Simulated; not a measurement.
# Li3Si: candidate structures

Which of 2 starting structures gives the lowest energy for Li3Si? Each is relaxed alike.

Program: an electronic-structure code. Level of theory: DFT PBE, scalar-relativistic, plane waves, PAW. These are calculated values, not measurements.

### 1 The structure to begin with

Symmetry: P6_3/mcm, No. 193, hexagonal system. Conventional cell: a = 5.164 Å, b = 5.164 Å, c = 4.665 Å, α = 90.00°, β = 90.00°, γ = 120.00°. Li (site symmetry m2m) is surrounded by 2 Si at 1.99 Å. Si (site symmetry -3m) is surrounded by 6 Li at 1.99 Å.

Structure file:

```cif
data_structure
_symmetry_space_group_name_H-M 'P6_3/mcm'
_symmetry_Int_Tables_number 193
_cell_length_a 5.1642
_cell_length_b 5.1642
_cell_length_c 4.6653
_cell_angle_alpha 90.000
_cell_angle_beta 90.000
_cell_angle_gamma 120.000
_cell_volume 107.75
loop_
_atom_site_label
_atom_site_type_symbol
_atom_site_symmetry_multiplicity
_atom_site_Wyckoff_symbol
_atom_site_fract_x
_atom_site_fract_y
_atom_site_fract_z
_atom_site_occupancy
Li1 Li 6 g 0.31150 0.31150 0.25000 1
Si1 Si 2 b 0.00000 0.00000 0.00000 1
```

This is candidate A: RuBr3 type (P6_3/mcm, No. 193).

### 2 Quick check of gap, pressure and forces (candidate A)

input.yaml

```yaml
crystal:
  lattice:
    - [5.1642239309, 0.0, 0.0]
    - [-2.5821119655, 4.472349115, 0.0]
    - [0.0, 0.0, 4.6653459722]
  atoms:
    - { symbol: Li, position: [0.3115, 0.3115, 0.25] }
    - { symbol: Li, position: [0.0, 0.3115, 0.75] }
    - { symbol: Li, position: [0.6885, 0.0, 0.25] }
    - { symbol: Li, position: [0.6885, 0.6885, 0.75] }
    - { symbol: Li, position: [0.0, 0.6885, 0.25] }
    - { symbol: Li, position: [0.3115, 0.0, 0.75] }
    - { symbol: Si, position: [0.0, 0.0, 0.0] }
    - { symbol: Si, position: [0.0, 0.0, 0.5] }
basis:
  ecutwfc: 420
kpoints:
  mp_grid: { grid: [6, 6, 4] }
hamiltonian:
  xc: pbe
scf:
  occupations: { method: gaussian, width: 0.1 }
  lower_state_search: "off"
output:
  forces: true
  stress: true
  eigenvalues: true
```

Command:

```sh
$ dft run input.yaml --threads 1 --pin off --max-ram 2560MiB --backend cpu --events-out ev --progress --plain --runs-dir out
```

Output (excerpt; [...] marks lines left out):

```text
Warning: RAYON_NUM_THREADS=1 ignored (pool sized by the plan → 1); use --threads N
[...]
Pseudopotentials: kind: paw
Pseudopotential: Li, paw, valence charge 3, recommended cutoff 420 eV (normal), Li.paw
Pseudopotential: Si, paw, valence charge 4, recommended cutoff 420 eV (normal), Si.paw
Functional definition: PBE
[...]
Crystal: 8 atoms, lattice volume = 107.752 Å³
Basis set: ecut = 420 eV, 2109 PW (Γ), exchange–correlation on 72×72×64 points (8 copies of the dense FFT grid, shifted against one another)
Bands: 21, of which v1, the nominal top of the filled ones, is band 13 counted from 1 (12 counted from 0)
Symmetry: 24 space group operations
Space group: P63/mcm (ITA 193), of the structure as read, at distance tolerance 4.8e-5 Å
[...]
  atom   3  Li    -4.83272268    -0.00000000     0.00000000
  atom   4  Li    -2.41636134    -4.18526061     0.00000000
  atom   5  Li     2.41636134    -4.18526061     0.00000000
  atom   6  Li     4.83272268     0.00000000     0.00000000
  atom   7  Si     0.00000000     0.00000000     0.00000000
  atom   8  Si     0.00000000     0.00000000     0.00000000
[...]
--- Stress (GPa, compression-positive) ---
       30.866330      -0.000000      -0.000000
        0.000000      30.866330       0.000000
       -0.000000      -0.000000      41.141672
  P = ⅓ Tr σ = 34.2914 GPa (342.914 kbar)
--- Band table (eV; the first three rows and the last of 21) ---
  k-point 0: bands = ["-41.6937", "-41.6457", "-41.6448", "-41.6448", "-41.6342", "-41.6342", "-6.0679", "-0.6801", "-0.4962", "1.5754", "1.5754", "2.4564", "5.1078", "5.1078", "5.3129", "5.3129", "6.1007", "9.2300", "9.6096", "10.1724"]
[...]
```

Run time: 1.9 s. Hardware: 1 thread of AMD EPYC 7B13 (Zen 3), shared host; peak memory 0.4 GiB.

From the probe: pressure 34.3 GPa, largest force 4.83 eV/Å, gap on this mesh none (metal). Stress or forces are large, so a loose relaxation on a coarse mesh comes first.

### 3 Coarse relaxation (candidate A)

input.yaml: that of step 2 with these lines changed.

```diff
@@ -27 +27,6 @@
   eigenvalues: true
+relax:
+  adjacent_minimum: "off"
+  f_tol: 0.04
+  max_steps: 70
+  cell: { stress_tol: 0.4 }
```

Command:

```sh
$ dft run input.yaml --threads 1 --pin off --max-ram 2560MiB --backend cpu --events-out ev --progress --plain --runs-dir out
```

Output:

```text
Warning: RAYON_NUM_THREADS=1 ignored (pool sized by the plan → 1); use --threads N
Engine: dft, x86_64-unknown-linux-gnu
[... 4 set-up lines as earlier in the session ...]
  parameter kappa = 0.804
  parameter beta = 0.06672455060314922
  exchange = pbe_x(kappa = kappa, mu = beta*pi^2/3)
  correlation = pbe_c(beta = beta)
Crystal: 8 atoms, lattice volume = 107.752 Å³
Basis set: ecut = 420 eV, 2109 PW (Γ), exchange–correlation on 72×72×64 points (8 copies of the dense FFT grid, shifted against one another)
Bands: 21, of which v1, the nominal top of the filled ones, is band 13 counted from 1 (12 counted from 0)
[... 2 set-up lines as earlier in the session ...]
k-points: 21 of 144
Non-local potential: Li, projectors of the file, l = 0: 3, l = 1: 2, l = 2: 1
Non-local potential: Si, projectors of the file, l = 0: 2, l = 1: 2, l = 2: 2
PAW form: soft (Blöchl's): semilocal exchange-correlation on the pseudo side does not see the compensation charge
PAW one-centre angular grid: Li, 110 points (default); XC on 64 Gauss nodes
PAW one-centre angular grid: Si, 110 points (default); XC on 64 Gauss nodes
Initial density: superposition of atomic densities (neutral atoms: chi_scale 0, normalization atom), corrected by the library's trained network
Initial wavefunctions: pseudopotential atomic-orbital guess
Functional: x = pbe(κ = 0.804, μ = 0.2195149727645171), c = pbe(β = 0.06672455060314922)
SCF iter   1: F=—  HF=-2492.686361 eV  |F-HF|=—  |Δ(HF+E_count)|=         —  Δρ=3.85e-3  dr2=4.19e-2  ethr=1.77e-3  ⟨swp⟩=7.7  Hψ=2647  notcnv=0  defer=6
preconditioner: auto → Resta (q_TF=auto, 2.153 Å⁻¹)  ε∞=4.0  [insulator: Δε(μ)=0.132 eV  Ē_g=7.674 eV  σ=0.100 eV  W_gap=0.60  n_scr=20 (ndim 8)  ℏωp=13.4 eV  f_vac=0.000  D(μ)=1.27/eV (n_scr^D=8)  ε∞_Penn≈4.0]
SCF iter   2: F=—  HF=-2492.678464 eV  |F-HF|=—  |Δ(HF+E_count)|=   7.90e-3  Δρ=1.90e-3  dr2=6.50e-3  ethr=1.61e-4  ⟨swp⟩=1.0  Hψ=610  notcnv=0  defer=12
SCF iter   3: F=—  HF=-2492.678480 eV  |F-HF|=—  |Δ(HF+E_count)|=   1.54e-5  Δρ=4.99e-4  dr2=3.32e-4  ethr=2.50e-5  ⟨swp⟩=1.9  Hψ=441  notcnv=0  defer=12
SCF iter   4: F=—  HF=-2492.678570 eV  |F-HF|=—  |Δ(HF+E_count)|=   9.06e-5  Δρ=7.03e-5  dr2=5.66e-6  ethr=1.28e-6  ⟨swp⟩=2.2  Hψ=481  notcnv=0  defer=12
SCF iter   5: F=—  HF=-2492.678619 eV  |F-HF|=—  |Δ(HF+E_count)|=   4.83e-5  Δρ=1.42e-5  dr2=2.02e-7  ethr=2.18e-8  ⟨swp⟩=2.2  Hψ=514  notcnv=0  defer=12
SCF iter   6: F=-2492.678619 eV  HF=-2492.678619 eV  |F-HF|=3.04e-9  |Δ(HF+E_count)|=   1.84e-7  Δρ=1.91e-6  dr2=3.60e-9  ethr=3.85e-10  ⟨swp⟩=9.0  Hψ=2066  notcnv=0
SCF 1 converged in 6 iterations: F = -2492.678619 eV  dr2 = 3.60e-9
relax step   1: F+E_penalty+E_count = -2492.67861896 eV  Δ(F+E_penalty+E_count) = +0.000e0 eV  max|allowed force component| = 4.833e0 eV/Å  Δτ_max = 0.0000 Å  P = +34.291 GPa  Ω = 107.752 Å³  (6 SCF iters, dr2 threshold 1.00e-7 eV, accepted)
Crystal: 8 atoms, lattice volume = 102.475 Å³
Basis set: ecut = 420 eV, 2015 PW (Γ), exchange–correlation on 72×72×64 points (8 copies of the dense FFT grid, shifted against one another)
Initial density: handed on by an earlier stage of this run
Initial wavefunctions: those handed on with the density
SCF iter   1: F=—  HF=-2496.731079 eV  |F-HF|=—  |Δ(HF+E_count)|=         —  Δρ=1.94e-2  dr2=1.30e0  ethr=3.10e-3  ⟨swp⟩=6.2  Hψ=2122  notcnv=0  defer=2
preconditioner: auto → Resta (q_TF=auto, 2.171 Å⁻¹)  ε∞=4.4  [insulator: Δε(μ)=0.149 eV  Ē_g=7.450 eV  σ=0.100 eV  W_gap=0.65  n_scr=20 (ndim 8)  ℏωp=13.7 eV  f_vac=0.000  D(μ)=1.08/eV (n_scr^D=2)  ε∞_Penn≈4.4]
SCF iter   2: F=—  HF=-2496.393261 eV  |F-HF|=—  |Δ(HF+E_count)|=   3.38e-1  Δρ=7.03e-3  dr2=1.61e-1  ethr=3.10e-3  ⟨swp⟩=2.1  Hψ=739  notcnv=0  defer=49
preconditioner: auto → Kerker (q_TF=auto, 2.171 Å⁻¹)  [metal: Δε(μ)=0.049 eV  Ē_g=7.614 eV  σ=0.100 eV  W_gap=0.26  n_scr=20 (ndim 8)  ℏωp=13.7 eV  f_vac=0.000  D(μ)=1.67/eV (n_scr^D=8)]
SCF iter   3: F=—  HF=-2496.350768 eV  |F-HF|=—  |Δ(HF+E_count)|=   4.25e-2  Δρ=1.23e-3  dr2=1.46e-3  ethr=6.18e-4  ⟨swp⟩=2.0  Hψ=622  notcnv=0  defer=52
SCF iter   4: F=—  HF=-2496.350714 eV  |F-HF|=—  |Δ(HF+E_count)|=   5.38e-5  Δρ=3.04e-4  dr2=2.26e-4  ethr=5.63e-6  ⟨swp⟩=2.1  Hψ=682  notcnv=0  defer=49
SCF iter   5: F=—  HF=-2496.350720 eV  |F-HF|=—  |Δ(HF+E_count)|=   5.67e-6  Δρ=6.90e-5  dr2=6.46e-6  ethr=8.69e-7  ⟨swp⟩=2.1  Hψ=532  notcnv=0  defer=49
SCF iter   6: F=—  HF=-2496.350722 eV  |F-HF|=—  |Δ(HF+E_count)|=   1.85e-6  Δρ=2.14e-5  dr2=9.98e-7  ethr=3.08e-9  ⟨swp⟩=9.9  Hψ=2348  notcnv=0
SCF iter   7: F=-2496.350722 eV  HF=-2496.350722 eV  |F-HF|=2.90e-9  |Δ(HF+E_count)|=   1.63e-9  Δρ=2.92e-6  dr2=9.89e-9  ethr=3.08e-9  ⟨swp⟩=4.0  Hψ=1197  notcnv=0
SCF 2 converged in 7 iterations: F = -2496.350722 eV  dr2 = 9.89e-9
relax step   2: F+E_penalty+E_count = -2496.35072190 eV  Δ(F+E_penalty+E_count) = -3.672e0 eV  max|allowed force component| = 2.898e0 eV/Å  Δτ_max = 0.1947 Å  P = +24.453 GPa  Ω = 102.475 Å³  energy of the carried Pulay correction = +3.655e-4 eV  (7 SCF iters, dr2 threshold 8.00e-7 eV, accepted)
Crystal: 8 atoms, lattice volume = 113.509 Å³
Basis set: ecut = 420 eV, 2183 PW (Γ), exchange–correlation on 72×72×64 points (8 copies of the dense FFT grid, shifted against one another)
SCF iter   1: F=—  HF=-2499.299840 eV  |F-HF|=—  |Δ(HF+E_count)|=         —  Δρ=1.44e-2  dr2=9.10e-1  ethr=3.10e-3  ⟨swp⟩=5.9  Hψ=2084  notcnv=0  defer=1
preconditioner: auto → Kerker (q_TF=auto, 2.134 Å⁻¹)  [metal: Δε(μ)=0.034 eV  Ē_g=6.971 eV  σ=0.100 eV  W_gap=0.19  n_scr=20 (ndim 8)  ℏωp=13.0 eV  f_vac=0.000  D(μ)=3.01/eV (n_scr^D=20)]
SCF iter   2: F=—  HF=-2499.113531 eV  |F-HF|=—  |Δ(HF+E_count)|=   1.86e-1  Δρ=7.96e-3  dr2=2.87e-1  ethr=3.10e-3  ⟨swp⟩=1.0  Hψ=609  notcnv=0  defer=2
SCF iter   3: F=—  HF=-2499.030834 eV  |F-HF|=—  |Δ(HF+E_count)|=   8.27e-2  Δρ=1.12e-3  dr2=1.68e-3  ethr=1.10e-3  ⟨swp⟩=2.1  Hψ=626  notcnv=0  defer=47
SCF iter   4: F=—  HF=-2499.030582 eV  |F-HF|=—  |Δ(HF+E_count)|=   2.52e-4  Δρ=2.35e-4  dr2=9.17e-5  ethr=6.46e-6  ⟨swp⟩=2.6  Hψ=743  notcnv=0  defer=48
SCF iter   5: F=—  HF=-2499.030660 eV  |F-HF|=—  |Δ(HF+E_count)|=   7.73e-5  Δρ=7.44e-5  dr2=7.85e-6  ethr=3.53e-7  ⟨swp⟩=2.1  Hψ=588  notcnv=0  defer=48
SCF iter   6: F=-2499.030660 eV  HF=-2499.030660 eV  |F-HF|=6.13e-8  |Δ(HF+E_count)|=   2.91e-7  Δρ=1.21e-5  dr2=1.84e-7  ethr=3.08e-9  ⟨swp⟩=9.5  Hψ=2264  notcnv=0
SCF 3 converged in 6 iterations: F = -2499.030660 eV  dr2 = 1.84e-7
relax step   3: F+E_penalty+E_count = -2499.03065996 eV  Δ(F+E_penalty+E_count) = -2.680e0 eV  max|allowed force component| = 1.293e0 eV/Å  Δτ_max = 0.1279 Å  P = +10.402 GPa  Ω = 113.509 Å³  energy of the carried Pulay correction = -3.788e-4 eV  (6 SCF iters, dr2 threshold 8.00e-7 eV, accepted)
[... from here on, the SCF cycles and remarks between the steps are left out ...]
relax step   4: F+E_penalty+E_count = -2500.21053692 eV  Δ(F+E_penalty+E_count) = -1.180e0 eV  max|allowed force component| = 1.966e-1 eV/Å  Δτ_max = 0.1773 Å  P = +0.323 GPa  Ω = 129.797 Å³  energy of the carried Pulay correction = -1.352e-3 eV  (6 SCF iters, dr2 threshold 8.00e-7 eV, accepted)
relax step   5: F+E_penalty+E_count = -2500.27678753 eV  Δ(F+E_penalty+E_count) = -6.625e-2 eV  max|allowed force component| = 4.319e-2 eV/Å  Δτ_max = 0.0948 Å  P = -0.384 GPa  Ω = 127.862 Å³  energy of the carried Pulay correction = -1.243e-3 eV  (5 SCF iters, dr2 threshold 8.00e-7 eV, accepted)
relax step   6: F+E_penalty+E_count = -2500.29426181 eV  Δ(F+E_penalty+E_count) = -1.747e-2 eV  max|allowed force component| = 5.259e-2 eV/Å  Δτ_max = 0.0432 Å  P = +0.036 GPa  Ω = 123.986 Å³  energy of the carried Pulay correction = -1.020e-3 eV  (5 SCF iters, dr2 threshold 5.43e-7 eV, accepted)
relax step   7: F+E_penalty+E_count = -2500.31581268 eV  Δ(F+E_penalty+E_count) = -2.155e-2 eV  max|allowed force component| = 4.546e-2 eV/Å  Δτ_max = 0.1056 Å  P = +0.619 GPa  Ω = 117.826 Å³  energy of the carried Pulay correction = -6.503e-4 eV  (6 SCF iters, dr2 threshold 1.73e-7 eV, accepted)
relax step   8: F+E_penalty+E_count = -2500.32618280 eV  Δ(F+E_penalty+E_count) = -1.037e-2 eV  max|allowed force component| = 3.723e-3 eV/Å  Δτ_max = 0.0986 Å  P = -0.016 GPa  Ω = 118.293 Å³  energy of the carried Pulay correction = -6.790e-4 eV  (5 SCF iters, dr2 threshold 8.00e-7 eV, accepted)
relax step   9: F+E_penalty+E_count = -2500.32822764 eV  Δ(F+E_penalty+E_count) = -2.045e-3 eV  max|allowed force component| = 3.699e-3 eV/Å  Δτ_max = 0.0000 Å  P = +0.005 GPa  Ω = 118.293 Å³  stress off target by 4.46e-1 GPa  SCF on the basis re-selected at this cell (its energy is not comparable with the rows above)  (5 SCF iters)
relax step  10: F+E_penalty+E_count = -2500.32896617 eV  Δ(F+E_penalty+E_count) = -7.385e-4 eV  max|allowed force component| = 5.633e-4 eV/Å  Δτ_max = 0.0061 Å  P = +0.009 GPa  Ω = 118.203 Å³  energy of the carried Pulay correction = +5.414e-6 eV  (4 SCF iters, dr2 threshold 4.98e-7 eV, accepted)
iter 1 solved again at ethr=4.17e-8 eV; its pass at ethr=3.10e-3 eV (dr2=1.08e-5 eV) is discarded
SCF iter   1: F=—  HF=-2500.328994 eV  |F-HF|=—  |Δ(HF+E_count)|=         —  Δρ=8.95e-6  dr2=3.75e-8  ethr=4.17e-8  ⟨swp⟩=2.7  Hψ=3339  notcnv=0
preconditioner: auto → Kerker (q_TF=auto, 2.120 Å⁻¹)  [metal: Δε(μ)=0.109 eV  Ē_g=6.758 eV  σ=0.100 eV  W_gap=0.45  n_scr=20 (ndim 8)  ℏωp=12.8 eV  f_vac=0.000  D(μ)=4.22/eV (n_scr^D=28)]
SCF iter   2: F=—  HF=-2500.328958 eV  |F-HF|=—  |Δ(HF+E_count)|=   3.64e-5  Δρ=5.04e-6  dr2=1.65e-8  ethr=1.44e-10  ⟨swp⟩=2.0  Hψ=720  notcnv=0
SCF iter   3: F=-2500.328958 eV  HF=-2500.328958 eV  |F-HF|=2.70e-10  |Δ(HF+E_count)|=   7.66e-8  Δρ=1.11e-6  dr2=2.21e-9  ethr=1.97e-11  ⟨swp⟩=3.4  Hψ=1795  notcnv=0
SCF 11 converged in 3 iterations: F = -2500.328958 eV  dr2 = 2.21e-9
relax step  11: F+E_penalty+E_count = -2500.32895819 eV  Δ(F+E_penalty+E_count) = +7.982e-6 eV  max|allowed force component| = 5.700e-4 eV/Å  Δτ_max = 0.0000 Å  P = +0.009 GPa  Ω = 118.203 Å³  stress off target by 1.46e-1 GPa  SCF on the basis re-selected at this cell (its energy is not comparable with the rows above)  (3 SCF iters)
basis re-selected at this cell: Δ(F+E_penalty+E_count) = +7.982e-6 eV, ΔP = +0.000 GPa vs the last step (what re-selecting the basis moved, of the pressure what is left beyond the Pulay correction that the steps carried, after the strain that the cell walked since its last selection, with what the two solves' SCF thresholds leave and, on support functions, any second-order correction that the steps lacked; it is no measure of the basis error at this ecutwfc). This SCF's stress stands 1.46e-1 GPa from its target on what of the cell is left free (relax.cell.stress_tol is 4.00e-1 GPa) and its largest allowed force component is 5.70e-4 eV/Å (relax.f_tol is 4.00e-2 eV/Å): within both
SCF converged after 3 iterations
Free energy (F): -2500.328958 eV
Harris-Foulkes:  -2500.328958 eV  (|F-HF|=2.70e-10)
Internal energy: -2500.307865 eV  (E = F + TS)
E sigma→0 (E₀):  -2500.318411 eV
Entropy (-TS):   -0.021093 eV (-2.637 meV/atom)
Fermi energy:    4.079604 eV
--- Per-component energies (eV) ---
  E_band       = -498.278026
  E_kinetic    = 211.012182
  E_local      = -734.847075  (includes V_loc(G=0)·N_el)
  E_nonlocal   = -148.071964
  E_hartree    = 214.825751
  E_xc         = -174.026698
  E_vxc        = -175.559838  (∫ρ·V_xc dr)
  E_paw        = -1151.018634  (= ΣΔE_a)
  E_vpaw       = -80.462932  (= ΣTr[D̂ρ^β])
  E_aug_tail   = 0.000117  (compensation charges beyond the density's cutoff)
  E_ewald      = -718.181545
  E_smearing   = -0.021093  (= −TS)
  E_closure    = 0.000000  (closes the sum)
  Σ components = -2500.328958   (vs F -2500.328958, Δ=0.00e0)
--- Forces (eV/Å), atoms counted from 1 ---
  atom   1  Li    -0.00028499    -0.00049362     0.00000000
  atom   2  Li     0.00028499    -0.00049362     0.00000000
  atom   3  Li     0.00056998     0.00000000     0.00000000
  atom   4  Li     0.00028499     0.00049362     0.00000000
  atom   5  Li    -0.00028499     0.00049362     0.00000000
  atom   6  Li    -0.00056998    -0.00000000     0.00000000
  atom   7  Si    -0.00000000     0.00000000    -0.00000000
  atom   8  Si     0.00000000     0.00000000     0.00000000
  max |Σ_I F_I| component: 4.55e-18 eV/Å
--- Stress (GPa, compression-positive) ---
        0.086390      -0.000000      -0.000000
        0.000000       0.086390      -0.000000
       -0.000000      -0.000000      -0.145637
  P = ⅓ Tr σ = 0.0090 GPa (0.090 kbar)
--- Band table (eV; the first three rows and the last of 21) ---
  k-point 0: bands = ["-42.2214", "-42.1899", "-42.1579", "-42.1579", "-42.1311", "-42.1311", "-5.1175", "-0.9148", "0.4350", "1.4268", "1.4268", "3.5928", "3.9658", "5.8545", "5.8545", "6.5378", "6.8669", "6.8669", "7.7046", "7.7046", "7.9161"]
  k-point 1: bands = ["-42.2168", "-42.1945", "-42.1540", "-42.1540", "-42.1350", "-42.1350", "-4.8109", "-2.4217", "1.7395", "1.7395", "2.3772", "3.7631", "4.2066", "4.2066", "4.2875", "5.9699", "6.7236", "7.5155", "7.5155", "8.2444", "8.2444"]
  k-point 2: bands = ["-42.2057", "-42.2057", "-42.1445", "-42.1445", "-42.1445", "-42.1445", "-3.8995", "-3.8995", "2.6739", "2.6739", "2.6739", "2.6739", "4.0190", "4.0190", "5.2380", "5.2380", "6.5230", "6.5230", "7.8734", "7.8734", "7.8734"]
  k-point 20: bands = ["-42.1751", "-42.1751", "-42.1751", "-42.1751", "-42.1447", "-42.1447", "-3.6754", "-3.6754", "1.4104", "1.4104", "1.4104", "1.4104", "6.0874", "6.0874", "6.2036", "6.2036", "6.2036", "6.2036", "9.4441", "9.4441", "10.6831"]
--- Relaxed structure (9 steps of the walk, 9 accepted, 2 SCFs on fresh bases) ---
  F+E_penalty+E_count = -2500.32895819 eV   max|allowed force component| = 5.700e-4 eV/Å   (the final SCF, on the basis selected at the relaxed cell)
  cell:  # Å, volume = 118.2031 Å³
    - [5.089347718633502, 2.844896740848424e-11, 5.573646371242807e-34]
    - [-2.5446738593413887, 4.407504413014766, 6.867015512658132e-34]
    - [5.035217100606249e-34, 1.0070434201212498e-33, 5.269555398208019]
  atoms:
    - { symbol: Li, position: [0.473379911359359, 0.4733799113593589, 0.24999999999999997] }
    - { symbol: Li, position: [8.326672684688674e-17, 0.47337991135935914, 0.7499999999999999] }
    - { symbol: Li, position: [0.526620088640641, -1.2208123055559432e-18, 0.24999999999999997] }
    - { symbol: Li, position: [0.5266200886406411, 0.5266200886406412, 0.7499999999999999] }
    - { symbol: Li, position: [-5.329457524512502e-35, 0.526620088640641, 0.24999999999999997] }
    - { symbol: Li, position: [0.4733799113593589, -6.966634034212591e-19, 0.7499999999999999] }
    - { symbol: Si, position: [-1.4345718180556466e-19, -9.587378550640884e-19, 3.9561543224644223e-35] }
    - { symbol: Si, position: [-1.4345718180556442e-19, -9.58737855064088e-19, 0.49999999999999994] }
```

Wall time 24 s (1 thread of AMD EPYC 7B13 (Zen 3), shared host); peak memory 0.43 GiB.

Relaxation path:

| step | E - E(step 1) (eV/cell) | largest force component (eV/Å) | pressure (GPa) | volume (Å³) |
| --- | --- | --- | --- | --- |
| 1 | 0.0000 | 4.8327 | 34.29 | 107.75 |
| 2 | -3.6721 | 2.8979 | 24.45 | 102.48 |
| 3 | -6.3520 | 1.2934 | 10.40 | 113.51 |
| 4 | -7.5319 | 0.1966 | 0.32 | 129.80 |
| 5 | -7.5982 | 0.0432 | -0.38 | 127.86 |
| 6 | -7.6156 | 0.0526 | 0.04 | 123.99 |
| 7 | -7.6372 | 0.0455 | 0.62 | 117.83 |
| 8 | -7.6476 | 0.0037 | -0.02 | 118.29 |
| 9 | -7.6496 | 0.0037 | 0.01 | 118.29 |
| 10 | -7.6503 | 0.0006 | 0.01 | 118.20 |
| 11 | -7.6503 | 0.0006 | 0.01 | 118.20 |

Step 1 is the start. Steps 9, 11 each repeat the geometry before them on a plane-wave basis chosen anew, so the energy can jump there without any move.

|  | before | after | change |
| --- | --- | --- | --- |
| a (Å) | 5.164 | 5.089 | -1.4 % |
| b (Å) | 5.164 | 5.089 | -1.4 % |
| c (Å) | 4.665 | 5.270 | +13.0 % |
| volume (Å³/atom) | 13.47 | 14.78 | +9.7 % |
| shortest distance (Å) | 1.987 | 2.555 | +28.6 % |
| space group (0.01 Å) | P6_3/mcm | P6_3/mcm | same |

The run keeps the 24 symmetry operations of the start, so it could not have lowered the symmetry.

(Part 1 of 4 ends here.)
